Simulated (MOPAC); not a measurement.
**C3H4BrN (SMILES N=C/C=C\Br): levels of theory compared**

Aim: a comparison of 6 runs (AM1, PM3, PM6, PM6-D3H4, PM6-ORG, PM7) of C3H4BrN. 

The results are computed with MOPAC 23.2.5.

4 further runs of the same task are left out: 2 that didn't finish, 2 set aside as unsound or not needed.

## Step 1: Starting point

The species is C3H4BrN (9 atoms), meant as a singlet with charge 0. As SMILES, `N=C/C=C\Br`. The coordinates come from a GFN2-xTB relaxation. This is one conformer, not always the lowest.

Bond lengths: N1–C2 1.259 Å, C2–C3 1.456 Å, C3–C4 1.331 Å, C4–Br5 1.884 Å, N1–H6 1.020 Å, C2–H7 1.086 Å, C3–H8 1.084 Å, C4–H9 1.079 Å. Angles: N1–C2–C3 127.1°, C2–C3–C4 125.6°, C3–C4–Br5 124.4°, N1–C2–H7 116.3°, C3–C2–H7 116.6°, C2–N1–H6 115.0°, C2–C3–H8 116.5°, C4–C3–H8 117.9°, C3–C4–H9 123.0°, Br5–C4–H9 112.5°.

## Step 2: Energy and forces at AM1 (run 1)

File calc.mop:

```
AM1 DISP GRADIENTS BONDS 1SCF AUX(PRECISION=6) THREADS=1
gradient of C3H4BrN

N -0.266630 1 0.999980 1 1.882240 1
C 0.137520 1 0.202210 1 0.995830 1
C -0.270690 1 0.162340 1 -0.400950 1
C 0.183180 1 -0.689770 1 -1.317140 1
Br 1.459730 1 -2.034180 1 -0.981970 1
H -0.954920 1 1.684000 1 1.566360 1
H 0.869980 1 -0.536150 1 1.309770 1
H -1.008040 1 0.894530 1 -0.710480 1
H -0.150120 1 -0.682950 1 -2.343650 1
```

The run is started by

```sh
$ mopac calc.mop
```

calc.out:

```text
MOPAC v23.2.5
AM1 CALCULATION RESULTS
[...]
           Empirical Formula: C3 H4 N Br  =     9 atoms
      MOLECULAR POINT GROUP   :   Cs
[...]
     SCF FIELD WAS ACHIEVED
[...]
                              SUM =         37.59659 KCAL/MOL = FINAL HEAT OF FORMATION
          TOTAL ENERGY            =       -998.45330 EV
          ELECTRONIC ENERGY       =      -2844.71188 EV
          CORE-CORE REPULSION     =       1846.25858 EV
          COSMO AREA              =        124.88 SQUARE ANGSTROMS
          COSMO VOLUME            =        111.84 CUBIC ANGSTROMS
          GRADIENT NORM           =         79.94398          =       26.64799 PER ATOM
          IONIZATION POTENTIAL    =         10.249749 EV
          HOMO LUMO ENERGIES (EV) =        -10.250 -0.324
          NO. OF FILLED LEVELS    =         14
          MOLECULAR WEIGHT        =        133.9753         POINT GROUP:  Cs
[...]
                             CARTESIAN COORDINATES
   1    N       -0.266630000     0.999980000     1.882240000
   2    C        0.137520000     0.202210000     0.995830000
   3    C       -0.270690000     0.162340000    -0.400950000
   4    C        0.183180000    -0.689770000    -1.317140000
   5   Br        1.459730000    -2.034180000    -0.981970000
   6    H       -0.954920000     1.684000000     1.566360000
   7    H        0.869980000    -0.536150000     1.309770000
   8    H       -1.008040000     0.894530000    -0.710480000
   9    H       -0.150120000    -0.682950000    -2.343650000
           Empirical Formula: C3 H4 N Br  =     9 atoms
      MOLECULAR POINT GROUP   :   Cs
[...]
              NET ATOMIC CHARGES AND DIPOLE CONTRIBUTIONS
  ATOM NO.   TYPE          CHARGE      No. of ELECS.   s-Pop       p-Pop
    1          N          -0.198711        5.1987     1.71447     3.48424
    2          C          -0.043442        4.0434     1.23413     2.80931
    3          C          -0.170689        4.1707     1.22565     2.94504
    4          C          -0.205519        4.2055     1.25390     2.95162
    5         Br           0.037715        6.9623     1.96784     4.99445
    6          H           0.132372        0.8676     0.86763
    7          H           0.157779        0.8422     0.84222
    8          H           0.135508        0.8645     0.86449
    9          H           0.154986        0.8450     0.84501
 DIPOLE           X         Y         Z       TOTAL
 POINT-CHG.    -0.184    -0.079    -0.772     0.797
 HYBRID        -0.854     0.535    -1.231     1.591
 SUM           -1.039     0.456    -2.002     2.301
[...]
 * JOB ENDED NORMALLY *
[...]
```

Wall time 0.04 s (1 thread of Arm Neoverse N1, shared host).

## Step 3: Energy and forces at PM3 (run 2)

File job.mop:

```
DISP BONDS GRADIENTS 1SCF PM3 AUX(PRECISION=6) T=10M THREADS=1
C3H4BrN gradient

N     -0.266630 +1     0.999980 +1     1.882240 +1
C      0.137520 +1     0.202210 +1     0.995830 +1
C     -0.270690 +1     0.162340 +1    -0.400950 +1
C      0.183180 +1    -0.689770 +1    -1.317140 +1
Br     1.459730 +1    -2.034180 +1    -0.981970 +1
H     -0.954920 +1     1.684000 +1     1.566360 +1
H      0.869980 +1    -0.536150 +1     1.309770 +1
H     -1.008040 +1     0.894530 +1    -0.710480 +1
H     -0.150120 +1    -0.682950 +1    -2.343650 +1
```

The run is started by

```sh
$ mopac job.mop
```

job.out:

```text
MOPAC v23.2.5
PM3 CALCULATION RESULTS
[...]
           Empirical Formula: C3 H4 N Br  =     9 atoms
      MOLECULAR POINT GROUP   :   Cs
[...]
     SCF FIELD WAS ACHIEVED
[...]
                              SUM =         46.33229 KCAL/MOL = FINAL HEAT OF FORMATION
          TOTAL ENERGY            =       -931.45615 EV
          ELECTRONIC ENERGY       =      -2753.26579 EV
          CORE-CORE REPULSION     =       1821.80964 EV
          COSMO AREA              =        124.88 SQUARE ANGSTROMS
          COSMO VOLUME            =        111.84 CUBIC ANGSTROMS
          GRADIENT NORM           =         91.14817          =       30.38272 PER ATOM
          IONIZATION POTENTIAL    =         10.282517 EV
          HOMO LUMO ENERGIES (EV) =        -10.283 -0.420
          NO. OF FILLED LEVELS    =         14
          MOLECULAR WEIGHT        =        133.9753         POINT GROUP:  Cs
[...]
                             CARTESIAN COORDINATES
   1    N       -0.266630000     0.999980000     1.882240000
   2    C        0.137520000     0.202210000     0.995830000
   3    C       -0.270690000     0.162340000    -0.400950000
   4    C        0.183180000    -0.689770000    -1.317140000
   5   Br        1.459730000    -2.034180000    -0.981970000
   6    H       -0.954920000     1.684000000     1.566360000
   7    H        0.869980000    -0.536150000     1.309770000
   8    H       -1.008040000     0.894530000    -0.710480000
   9    H       -0.150120000    -0.682950000    -2.343650000
           Empirical Formula: C3 H4 N Br  =     9 atoms
      MOLECULAR POINT GROUP   :   Cs
[...]
              NET ATOMIC CHARGES AND DIPOLE CONTRIBUTIONS
  ATOM NO.   TYPE          CHARGE      No. of ELECS.   s-Pop       p-Pop
    1          N          -0.072465        5.0725     1.59873     3.47373
    2          C          -0.059008        4.0590     1.19953     2.85948
    3          C          -0.151529        4.1515     1.18958     2.96195
    4          C          -0.108915        4.1089     1.23556     2.87336
    5         Br          -0.006715        7.0067     1.96196     5.04476
    6          H           0.058463        0.9415     0.94154
    7          H           0.113282        0.8867     0.88672
    8          H           0.108022        0.8920     0.89198
    9          H           0.118865        0.8811     0.88113
 DIPOLE           X         Y         Z       TOTAL
 POINT-CHG.    -0.296     0.158    -0.479     0.585
 HYBRID        -0.676     0.261    -1.417     1.592
 SUM           -0.972     0.420    -1.896     2.172
[...]
 * JOB ENDED NORMALLY *
[...]
```

It took 0.04 s on 1 thread of Arm Neoverse N1, shared host.

Runs 3 to 4 aren't shown in full; the table further down has their settings and results.

## Step 4: Energy and gradient at PM6-ORG (run 5)

File input.mop:

```
DISP GRADIENTS BONDS 1SCF PM6-ORG THREADS=1 AUX(PRECISION=6)
job C3H4BrN
N=C/C=C\Br
N -0.266630 1 0.999980 1 1.882240 1
C 0.137520 1 0.202210 1 0.995830 1
C -0.270690 1 0.162340 1 -0.400950 1
C 0.183180 1 -0.689770 1 -1.317140 1
Br 1.459730 1 -2.034180 1 -0.981970 1
H -0.954920 1 1.684000 1 1.566360 1
H 0.869980 1 -0.536150 1 1.309770 1
H -1.008040 1 0.894530 1 -0.710480 1
H -0.150120 1 -0.682950 1 -2.343650 1
```

The run is started by

```sh
$ mopac input.mop
```

input.out:

```text
MOPAC v23.2.5
PM6-ORG CALCULATION RESULTS
[...]
           Empirical Formula: C3 H4 N Br  =     9 atoms
      MOLECULAR POINT GROUP   :   Cs
[...]
     SCF FIELD WAS ACHIEVED
[...]
                              SUM =         40.76978 KCAL/MOL = FINAL HEAT OF FORMATION
          TOTAL ENERGY            =       -835.20183 EV
          ELECTRONIC ENERGY       =      -2682.75762 EV
          CORE-CORE REPULSION     =       1847.55579 EV
          COSMO AREA              =        124.88 SQUARE ANGSTROMS
          COSMO VOLUME            =        111.84 CUBIC ANGSTROMS
          GRADIENT NORM           =         81.17960          =       27.05987 PER ATOM
          IONIZATION POTENTIAL    =          9.755855 EV
          HOMO LUMO ENERGIES (EV) =         -9.756 -0.245
          NO. OF FILLED LEVELS    =         14
          MOLECULAR WEIGHT        =        133.9753         POINT GROUP:  Cs
[...]
                             CARTESIAN COORDINATES
   1    N       -0.266630000     0.999980000     1.882240000
   2    C        0.137520000     0.202210000     0.995830000
   3    C       -0.270690000     0.162340000    -0.400950000
   4    C        0.183180000    -0.689770000    -1.317140000
   5   Br        1.459730000    -2.034180000    -0.981970000
   6    H       -0.954920000     1.684000000     1.566360000
   7    H        0.869980000    -0.536150000     1.309770000
   8    H       -1.008040000     0.894530000    -0.710480000
   9    H       -0.150120000    -0.682950000    -2.343650000
           Empirical Formula: C3 H4 N Br  =     9 atoms
      MOLECULAR POINT GROUP   :   Cs
[...]
              NET ATOMIC CHARGES AND DIPOLE CONTRIBUTIONS
  ATOM NO.   TYPE          CHARGE      No. of ELECS.   s-Pop       p-Pop       d-Pop
    1          N          -0.285424        5.2854     1.78423     3.50120
    2          C           0.081301        3.9187     1.04351     2.87519
    3          C          -0.145222        4.1452     1.04603     3.09919
    4          C           0.014126        3.9859     1.05729     2.92858
    5         Br          -0.085276        7.0853     1.98469     5.09498     0.00560
    6          H           0.156815        0.8432     0.84318
    7          H           0.093661        0.9063     0.90634
    8          H           0.082289        0.9177     0.91771
    9          H           0.087729        0.9123     0.91227
 DIPOLE           X         Y         Z       TOTAL
 POINT-CHG.    -0.767     0.474    -1.098     1.421
 HYBRID        -0.416     0.137    -0.940     1.037
 SUM           -1.183     0.611    -2.039     2.435
[...]
 * JOB ENDED NORMALLY *
[...]
```

Wall time 0.04 s (1 thread of Arm Neoverse N1, shared host).

## Step 5: Energy and gradient at PM7 (run 6)

File job.mop:

```
PM7 1SCF DISP GRADIENTS BONDS AUX(PRECISION=9) THREADS=1
C3H4BrN, PM7

N -0.266630 1 0.999980 1 1.882240 1
C 0.137520 1 0.202210 1 0.995830 1
C -0.270690 1 0.162340 1 -0.400950 1
C 0.183180 1 -0.689770 1 -1.317140 1
Br 1.459730 1 -2.034180 1 -0.981970 1
H -0.954920 1 1.684000 1 1.566360 1
H 0.869980 1 -0.536150 1 1.309770 1
H -1.008040 1 0.894530 1 -0.710480 1
H -0.150120 1 -0.682950 1 -2.343650 1
```

The run is started by

```sh
$ mopac job.mop
```

job.out:

```text
MOPAC v23.2.5
PM7 CALCULATION RESULTS
[...]
           Empirical Formula: C3 H4 N Br  =     9 atoms
      MOLECULAR POINT GROUP   :   Cs
[...]
     SCF FIELD WAS ACHIEVED
[...]
                              SUM =         41.90615 KCAL/MOL = FINAL HEAT OF FORMATION
          TOTAL ENERGY            =       -829.82185 EV
          ELECTRONIC ENERGY       =      -2648.88716 EV
          CORE-CORE REPULSION     =       1819.06531 EV
          COSMO AREA              =        124.88 SQUARE ANGSTROMS
          COSMO VOLUME            =        111.84 CUBIC ANGSTROMS
          GRADIENT NORM           =         70.73902          =       23.57967 PER ATOM
          IONIZATION POTENTIAL    =         10.161420 EV
          HOMO LUMO ENERGIES (EV) =        -10.161 -0.792
          NO. OF FILLED LEVELS    =         14
          MOLECULAR WEIGHT        =        133.9753         POINT GROUP:  Cs
[...]
                             CARTESIAN COORDINATES
   1    N       -0.266630000     0.999980000     1.882240000
   2    C        0.137520000     0.202210000     0.995830000
   3    C       -0.270690000     0.162340000    -0.400950000
   4    C        0.183180000    -0.689770000    -1.317140000
   5   Br        1.459730000    -2.034180000    -0.981970000
   6    H       -0.954920000     1.684000000     1.566360000
   7    H        0.869980000    -0.536150000     1.309770000
   8    H       -1.008040000     0.894530000    -0.710480000
   9    H       -0.150120000    -0.682950000    -2.343650000
           Empirical Formula: C3 H4 N Br  =     9 atoms
      MOLECULAR POINT GROUP   :   Cs
[...]
              NET ATOMIC CHARGES AND DIPOLE CONTRIBUTIONS
  ATOM NO.   TYPE          CHARGE      No. of ELECS.   s-Pop       p-Pop       d-Pop
    1          N          -0.442598        5.4426     1.73300     3.70960
    2          C           0.073662        3.9263     1.08728     2.83906
    3          C          -0.239522        4.2395     1.09154     3.14799
    4          C          -0.117375        4.1174     1.12701     2.99037
    5         Br          -0.030196        7.0302     1.94886     5.07735     0.00398
    6          H           0.241450        0.7586     0.75855
    7          H           0.174951        0.8250     0.82505
    8          H           0.167256        0.8327     0.83274
    9          H           0.172373        0.8276     0.82763
 DIPOLE           X         Y         Z       TOTAL
 POINT-CHG.    -0.699     0.098    -1.897     2.024
 HYBRID        -0.576     0.343    -0.887     1.112
 SUM           -1.275     0.441    -2.784     3.094
[...]
 * JOB ENDED NORMALLY *
[...]
```

Run time: 0.04 s. Hardware: 1 thread of Arm Neoverse N1, shared host.

## Step 6: The series

| run | level | heat of formation (kcal/mol) | dipole moment (D) | HOMO energy (eV) | LUMO energy (eV) | wall time |
| --- | --- | --- | --- | --- | --- | --- |
| 1 | AM1 | 37.60 | 2.30 | -10.25 | -0.32 | 0.04 s |
| 2 | PM3 | 46.33 | 2.17 | -10.28 | -0.42 | 0.04 s |
| 3 | PM6 | 42.96 | 2.80 | -10.35 | -0.65 | 0.04 s |
| 4 | PM6-D3H4 | 42.62 | 2.80 | -10.35 | -0.65 | 0.04 s |
| 5 | PM6-ORG | 40.77 | 2.43 | -9.76 | -0.24 | 0.04 s |
| 6 | PM7 | 41.91 | 3.09 | -10.16 | -0.79 | 0.04 s |

## Step 7: Results

| quantity | value |
| --- | --- |
| run 6: total energy | -30.49539 Eh |
| run 6: dipole moment | 3.09 D |
| run 6: HOMO energy | -10.16 eV |
| run 6: LUMO energy | -0.79 eV |
| run 6: HOMO–LUMO gap | 9.37 eV |
| run 6: dispersion energy | -2.38 kJ/mol |
| run 6: heat of formation at this unrelaxed shape | 41.9 kcal/mol |
| run 6: largest force on an atom | 2.169 eV/Å |

What this shows: The dipole moment (its size) runs from 2.17 D (PM3) to 3.09 D (PM7). The HOMO–LUMO gap runs from 9.37 eV (PM7) to 9.93 eV (AM1). Force-field and semi-empirical energies have zeros of their own, so their totals don't compare. All runs together took 0.24 s, the longest 0.04 s.
